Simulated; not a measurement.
**BaS (rocksalt): how the settings move a single-point run**

How sensitive is a single-point run of BaS (rocksalt) to its settings? A reference run comes first, then three runs with altered input.

Computed with an electronic-structure code (reference: DFT PBE, scalar-relativistic, plane waves, PAW, unless a step's input says otherwise).

### Step 1. The starting structure

Symmetry: Fm-3m, No. 225, cubic system. The conventional cell has a = 6.388 Å, b = 6.388 Å, c = 6.388 Å, α = 90.00°, β = 90.00°, γ = 90.00°. Ba (site symmetry m-3m) is surrounded by 6 S at 3.19 Å. S (site symmetry m-3m) is surrounded by 6 Ba at 3.19 Å.

As a file:

```cif
data_structure
_symmetry_space_group_name_H-M 'P 1'
_symmetry_Int_Tables_number 1
_cell_length_a 4.5166
_cell_length_b 4.5166
_cell_length_c 4.5166
_cell_angle_alpha 60.000
_cell_angle_beta 60.000
_cell_angle_gamma 60.000
_cell_volume 65.15
loop_
_atom_site_label
_atom_site_type_symbol
_atom_site_fract_x
_atom_site_fract_y
_atom_site_fract_z
_atom_site_occupancy
Ba1 Ba 0.50000 0.50000 0.50000 1
S1 S 0.00000 0.00000 0.00000 1
```

### Step 2. Baseline

input.yaml

```yaml
crystal:
  lattice:
    - [0.0, 3.193750825, 3.193750825]
    - [3.193750825, 0.0, 3.193750825]
    - [3.193750825, 3.193750825, 0.0]
  atoms:
    - { symbol: Ba, position: [0.5, 0.5, 0.5] }
    - { symbol: S, position: [0.0, 0.0, 0.0] }
basis:
  ecutwfc: 420
  ecutrho_ratio: 4
kpoints:
  mp_grid: { grid: [6, 6, 6] }
hamiltonian:
  xc: pbe
scf:
  occupations: { method: gaussian, width: 0.05 }
output:
  forces: true
  stress: true
  eigenvalues: true
```

The run is started by

```bash
$ dft run input.yaml --threads 4 --pin off --max-ram 8192MiB --backend cpu --events-out ev --progress --plain --runs-dir out
```

The main lines of its log:

```text
[...]
Basis set: ecut = 420 eV, 1243 PW (Γ), exchange–correlation on 64×64×64 points (8 copies of the dense FFT grid, shifted against one another)
[...]
k-points: 16 of 216
[...]
SCF iter   1: F=—  HF=-6855.861125 eV  |F-HF|=—  |Δ(HF+E_count)|=         —  Δρ=6.68e-4  dr2=6.92e-4  ethr=1.77e-3  ⟨swp⟩=9.1  Hψ=1558  notcnv=0
preconditioner: auto → none  [insulator: Δε(μ)=2.178 eV  Ē_g=11.940 eV  σ=0.050 eV  W_gap=1.00  n_scr=14 (ndim 8)  ℏωp=17.2 eV  f_vac=0.000  D(μ)=0.00/eV (n_scr^D=0)  ε∞_Penn≈3.1]
SCF iter   2: F=—  HF=-6855.860773 eV  |F-HF|=—  |Δ(HF+E_count)|=   3.51e-4  Δρ=2.05e-4  dr2=2.14e-5  ethr=4.33e-6  ⟨swp⟩=2.3  Hψ=435  notcnv=0
[...]
SCF iter   5: F=-6855.860788 eV  HF=-6855.860788 eV  |F-HF|=6.31e-9  |Δ(HF+E_count)|=   3.68e-8  Δρ=3.30e-6  dr2=1.09e-8  ethr=9.29e-10  ⟨swp⟩=2.1  Hψ=255  notcnv=0
SCF iter   6: F=-6855.860788 eV  HF=-6855.860788 eV  |F-HF|=1.74e-9  |Δ(HF+E_count)|=  1.40e-10  Δρ=1.24e-6  dr2=2.21e-9  ethr=6.80e-11  ⟨swp⟩=2.8  Hψ=695  notcnv=0
[...]
SCF converged after 6 iterations
Free energy (F): -6855.860788 eV
[...]
E sigma→0 (E₀):  -6855.860788 eV
Fermi energy:    6.893506 eV
[...]
  P = ⅓ Tr σ = 0.8359 GPa (8.359 kbar)
[...]
```

Wall time 0.46 s (4 threads of Arm Neoverse V1, shared host); peak memory 0.32 GiB.

### Step 3. Changed: mixing.algorithm msr1, mixing.beta 0.7, mixing.ndim 16, accuracy high

input.yaml: that of step 2 with these lines changed.

```diff
@@ -17,2 +17,3 @@
   occupations: { method: gaussian, width: 0.05 }
+  mixing: { algorithm: msr1, beta: 0.7, ndim: 16 }
 output:
@@ -20,2 +21,2 @@
   stress: true
-  eigenvalues: true
+accuracy: high
```

The run is started by

```bash
$ dft run input.yaml --threads 4 --pin off --max-ram 8192MiB --backend cpu --events-out ev --progress --plain --runs-dir out
```

Output, shortened:

```text
Warning: RAYON_NUM_THREADS=4 ignored (pool sized by the plan → 4); use --threads N
[...]
Pseudopotentials: kind: paw
Pseudopotential: Ba, paw, valence charge 10, recommended cutoff 420 eV (normal), Ba.paw
Pseudopotential: S, paw, valence charge 6, recommended cutoff 420 eV (normal), S.paw
Functional definition: PBE
[...]
Crystal: 2 atoms, lattice volume = 65.153 Å³
Basis set: ecut = 420 eV, 1243 PW (Γ), exchange–correlation on 72×72×72 points (8 copies of the dense FFT grid, shifted against one another)
Bands: 12, of which v1, the nominal top of the filled ones, is band 8 counted from 1 (7 counted from 0)
Symmetry: 48 space group operations
Space group: Fm-3m (ITA 225), of the structure as read, at distance tolerance 4.0e-5 Å
k-points: 16 of 216
[...]
SCF iter   1: F=—  HF=-6855.861122 eV  |F-HF|=—  |Δ(HF+E_count)|=         —  Δρ=6.68e-4  dr2=6.93e-4  ethr=1.77e-3  ⟨swp⟩=9.1  Hψ=1558  notcnv=0
[...]
SCF iter   8: F=-6855.860788 eV  HF=-6855.860788 eV  |F-HF|=5.46e-12  |Δ(HF+E_count)|=   1.40e-9  Δρ=4.24e-8  dr2=6.49e-13  ethr=1.00e-12  ⟨swp⟩=5.1  Hψ=1009  notcnv=0
[...]
SCF converged after 8 iterations
Free energy (F): -6855.860788 eV
[...]
E sigma→0 (E₀):  -6855.860788 eV
Fermi energy:    6.893486 eV
[...]
--- Forces (eV/Å), atoms counted from 1 ---
  atom   1  Ba     0.00000000    -0.00000000     0.00000000
  atom   2  S     -0.00000000     0.00000000     0.00000000
[...]
--- Stress (GPa, compression-positive) ---
        0.835907       0.000000      -0.000000
        0.000000       0.835907       0.000000
       -0.000000       0.000000       0.835907
  P = ⅓ Tr σ = 0.8359 GPa (8.359 kbar)
```

Wall time 0.53 s (4 threads of Arm Neoverse V1, shared host); peak memory 0.32 GiB.

The changed input (mixing and accuracy level) leaves the energy the same to the digits printed.

### Step 4. Changing settings: xc lda, dr2_threshold 1.0e-06

input.yaml: that of step 2 with these lines changed.

```diff
@@ -14,5 +14,6 @@
 hamiltonian:
-  xc: pbe
+  xc: lda
 scf:
   occupations: { method: gaussian, width: 0.05 }
+  convergence: { dr2_threshold: 1.0e-06 }
 output:
@@ -20,2 +21,5 @@
   stress: true
-  eigenvalues: true
+  write_density: true
+  write_potential: true
+  elf: true
+  volumetric_format: npy
```

The run is started by

```bash
$ dft run input.yaml --threads 4 --pin off --max-ram 8192MiB --backend cpu --events-out ev --progress --plain --runs-dir out
```

Output, shortened:

```text
Warning: scf.convergence.dr2_threshold = 1e-6 eV is looser than this run's default, which is 1e-7 eV or tighter. The error in the forces grows as the threshold's square root, so leave the key out unless less accurate forces are enough
Warning: output.stress: scf.convergence.dr2_threshold = 1e-6 eV is looser than the 2e-10 eV advised for a printed stress (1e-10 eV for each atom of the cell: 2). What an SCF threshold leaves in a stress goes as its square root, and in the free energy as the threshold itself, and one [...]
Warning: RAYON_NUM_THREADS=4 ignored (pool sized by the plan → 4); use --threads N
[...]
[... 3 set-up lines as earlier in the session ...]
Functional definition: SPW92
[...]
Crystal: 2 atoms, lattice volume = 65.153 Å³
Basis set: ecut = 420 eV, 1243 PW (Γ)
Bands: 12, of which v1, the nominal top of the filled ones, is band 8 counted from 1 (7 counted from 0)
[... 2 set-up lines as earlier in the session ...]
k-points: 16 of 216
[...]
SCF iter   1: F=—  HF=-6653.440239 eV  |F-HF|=—  |Δ(HF+E_count)|=         —  Δρ=5.35e-3  dr2=3.16e-2  ethr=1.77e-3  ⟨swp⟩=8.9  Hψ=1544  notcnv=0
[...]
SCF iter   6: F=-6653.430379 eV  HF=-6653.430379 eV  |F-HF|=2.95e-8  |Δ(HF+E_count)|=   6.34e-8  Δρ=5.82e-6  dr2=4.21e-8  ethr=2.59e-9  ⟨swp⟩=6.9  Hψ=1394  notcnv=0
[...]
SCF converged after 6 iterations
Free energy (F): -6653.430379 eV
[...]
E sigma→0 (E₀):  -6653.430379 eV
Fermi energy:    6.537837 eV
[...]
--- Forces (eV/Å), atoms counted from 1 ---
  atom   1  Ba     0.00000000     0.00000000    -0.00000000
  atom   2  S     -0.00000000     0.00000000    -0.00000000
[...]
--- Stress (GPa, compression-positive) ---
       -2.470800      -0.000000      -0.000000
       -0.000000      -2.470800       0.000000
       -0.000000       0.000000      -2.470800
  P = ⅓ Tr σ = -2.4708 GPa (-24.708 kbar)
--- Band table (eV; the first three rows and the last of 16) ---
  k-point 0: bands = ["-20.4345", "-5.4354", "-5.4354", "-5.4354", "-4.7297", "5.5345", "5.5345", "5.5345", "8.9171", "9.3417", "9.3417", "9.3417"]
[...]
```

Run time: 0.59 s. Hardware: 4 threads of Arm Neoverse V1, shared host; peak memory 0.31 GiB.

After a change of functional the difference of the totals has no physical meaning; the pressure goes from 0.8 to -2.5 GPa and the gap on the mesh goes from 2.21 to 2.01 eV. At this fixed cell a lower pressure means that this functional prefers a smaller volume than the reference.

### Step 5. Variant: ecutwfc 400 eV, basis.precision f64, scf.algorithm density_mixing, eigensolver.kind davidson

input.yaml: that of step 2 with these lines changed.

```diff
@@ -9,4 +9,5 @@
 basis:
-  ecutwfc: 420
+  ecutwfc: "400 eV"
   ecutrho_ratio: 4
+  precision: f64
 kpoints:
@@ -17,2 +18,4 @@
   occupations: { method: gaussian, width: 0.05 }
+  algorithm: density_mixing
+  eigensolver: { kind: davidson }
 output:
@@ -20,2 +23 @@
   stress: true
-  eigenvalues: true
```

The run is started by

```bash
$ dft run input.yaml --threads 4 --pin off --max-ram 8192MiB --backend cpu --events-out ev --progress --plain --runs-dir out
```

Output, shortened:

```text
Warning: basis.ecutwfc = 400 eV is below the records' recommended 420 eV, and the density's cutoff is lower with it unless basis.ecutrho_ratio is high enough to keep the records' density cutoff: compare with a run at a higher cutoff
Warning: basis.ecutrho_ratio = 4 (ecutrho = 1600 eV) is below the records' recommended 1680 eV
Warning: RAYON_NUM_THREADS=4 ignored (pool sized by the plan → 4); use --threads N
[...]
[... 4 set-up lines as earlier in the session ...]
[...]
Crystal: 2 atoms, lattice volume = 65.153 Å³
Basis set: ecut = 400 eV, 1243 PW (Γ), exchange–correlation on 60×60×60 points (8 copies of the dense FFT grid, shifted against one another)
Bands: 12, of which v1, the nominal top of the filled ones, is band 8 counted from 1 (7 counted from 0)
[... 2 set-up lines as earlier in the session ...]
k-points: 16 of 216
[...]
SCF iter   1: F=—  HF=-6855.860055 eV  |F-HF|=—  |Δ(HF+E_count)|=         —  Δρ=8.86e-4  dr2=1.20e-3  ethr=1.77e-3  ⟨swp⟩=13.1  Hψ=1213  notcnv=1
[...]
SCF iter   6: F=-6855.860725 eV  HF=-6855.860725 eV  |F-HF|=1.11e-8  |Δ(HF+E_count)|=   2.01e-9  Δρ=5.28e-6  dr2=1.77e-8  ethr=4.27e-10  ⟨swp⟩=3.8  Hψ=389  notcnv=0  defer=1
[...]
SCF converged after 6 iterations
Free energy (F): -6855.860725 eV
[...]
E sigma→0 (E₀):  -6855.860725 eV
Fermi energy:    6.893558 eV
[...]
--- Forces (eV/Å), atoms counted from 1 ---
  atom   1  Ba     0.00000000     0.00000000     0.00000000
  atom   2  S     -0.00000000     0.00000000    -0.00000000
[...]
--- Stress (GPa, compression-positive) ---
        0.836185      -0.000000      -0.000000
       -0.000000       0.836185      -0.000000
       -0.000000       0.000000       0.836185
  P = ⅓ Tr σ = 0.8362 GPa (8.362 kbar)
```

It took 0.47 s on 4 threads of Arm Neoverse V1, shared host; peak memory 0.31 GiB.

Changing the cutoff, arithmetic precision and solver leaves the energy as it was (0.0 meV/atom).

### Step 6. All runs together

```tsv
run	ending	energy change	pressure (GPa)	gap (eV)	force (eV/Å)	cycles	time
reference	converged	0	0.8	2.21	0.00	6	0.46 s
1: mixing.algorithm msr1, mixing.beta 0.7, mixing.ndim 16, accuracy high	converged	0.0 meV/atom	0.8	2.21	0.00	8	0.53 s
2: xc lda, dr2_threshold 1.0e-06	converged	not comparable	-2.5	2.01	0.00	6	0.59 s
3: ecutwfc 400 eV, basis.precision f64, scf.algorithm density_mixing, eigensolver.kind davidson	converged	0.0 meV/atom	0.8	2.21	0.00	6	0.47 s
```

Times don't compare one to one where runs were asked for different outputs or read a saved state (see the inputs); cycles may leave out searches for a lower state.

Residual by cycle in the longest SCF loop of each run; runs are numbered as in the table. The quantity is the density residual dr2, in eV.

```tsv
cycle	reference	run 1	run 2	run 3
1	6.9e-4	6.9e-4	0.0316	0.0012
2	2.1e-5	1.8e-4	0.00423	1.3e-4
3	3.6e-6	1.9e-5	6.1e-4	8.7e-6
4	1.5e-7	5.6e-6	1.9e-5	2.8e-7
5	1.1e-8	2.3e-6	4.1e-7	6.8e-8
6	2.2e-9	1.9e-7	4.2e-8	1.8e-8
7	-	4.5e-9	-	-
8	-	6.5e-13	-	-
```

Of the converged runs whose energies compare with the reference's, none moves it noticeably. Run 3 ran under the cutoff that the potentials recommend, as the log warns, so basis error is mixed into its values. The gap of the reference lacks spin-orbit coupling, though the cell holds Ba.

The gaps are Kohn-Sham values of a semilocal functional, not quasiparticle or optical gaps. Such gaps usually fall short of the measured ones.
